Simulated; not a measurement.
# HfNb2O2: what a guessed cell relaxes into

Where does this trial cell of HfNb2O2 go when cell and atoms are let free?

Computed with an electronic-structure code (DFT PBE, scalar-relativistic, plane waves, PAW, unless a step's input says otherwise).

1 further run of the same task is left out (set aside as unsound or not needed).

## 1. Starting point

It takes space group P4/mmm (No. 123, tetragonal). The conventional cell has a = 4.185 Å, b = 4.185 Å, c = 4.541 Å, α = 90.00°, β = 90.00°, γ = 90.00°. Hf (site symmetry 4/mmm) has 2 O at 1.44 Å as nearest neighbours. Nb (site symmetry mmm) has 2 Hf at 2.09 Å as nearest neighbours. O (site symmetry 4mm) is surrounded by 1 Hf at 1.44 Å.

Structure file:

```xyz
5
Lattice="4.1845 0.0000 0.0000 0.0000 4.1845 0.0000 0.0000 0.0000 4.5409" Properties=species:S:1:pos:R:3 pbc="T T T"
Hf    2.0923    2.0923    2.2705
Nb    0.0000    2.0923    2.2705
Nb    2.0923    0.0000    2.2705
O     2.0923    2.0923    3.7148
O     2.0923    2.0923    0.8261
```

Recipe of the guess: random cell by space group and Wyckoff sites (P4/mmm, No. 123). The dimensions are guesses.

## 2. A first look at the guess

The input, input.yaml:

```yaml
crystal:
  lattice:
    - [4.18450836, 0.0, 0.0]
    - [0.0, 4.18450836, 0.0]
    - [0.0, 0.0, 4.54090465]
  atoms:
    - { symbol: Hf, position: [0.5, 0.5, 0.5] }
    - { symbol: Nb, position: [0.0, 0.5, 0.5] }
    - { symbol: Nb, position: [0.5, 0.0, 0.5] }
    - { symbol: O, position: [0.5, 0.5, 0.81808068] }
    - { symbol: O, position: [0.5, 0.5, 0.18191932] }
basis:
  ecutwfc: 420
kpoints:
  mp_grid: { grid: [4, 4, 4] }
hamiltonian:
  xc: pbe
scf:
  occupations: { method: gaussian, width: 0.1 }
  lower_state_search: "off"
output:
  forces: true
  stress: true
  eigenvalues: true
```

Launch:

```
dft run input.yaml --threads 1 --pin off --max-ram 2560MiB --backend cpu --events-out ev --progress --plain --runs-dir out
```

What it wrote (excerpt; [...] marks lines left out):

```text
[...]
SCF converged after 9 iterations
Free energy (F): -25924.991219 eV
[...]
E sigma→0 (E₀):  -25924.981884 eV
Entropy (-TS):   -0.018671 eV (-3.734 meV/atom)
Fermi energy:    14.923157 eV
[...]
--- Forces (eV/Å), atoms counted from 1 ---
  atom   1  Hf     0.00000000     0.00000000     0.00000000
  atom   2  Nb     0.00000000     0.00000000     0.00000000
  atom   3  Nb     0.00000000     0.00000000     0.00000000
  atom   4  O      0.00000000     0.00000000    33.73662276
  atom   5  O      0.00000000     0.00000000   -33.73662276
[...]
--- Stress (GPa, compression-positive) ---
      110.860778       0.000000       0.000000
        0.000000     110.860778       0.000000
        0.000000       0.000000     244.288496
  P = ⅓ Tr σ = 155.3367 GPa (1553.367 kbar)
--- Band table (eV; the first three rows and the last of 18) ---
[...]
```

Wall time 5.5 s (1 thread of Intel Xeon Platinum 8375C at 2.90GHz (Ice Lake), shared host); peak memory 0.4 GiB.

From the probe: pressure 155.3 GPa, largest force 33.74 eV/Å, gap on this mesh none (metal). A guess like this is first relaxed loosely on the coarse mesh.

(Part 1 of 3 ends here.)
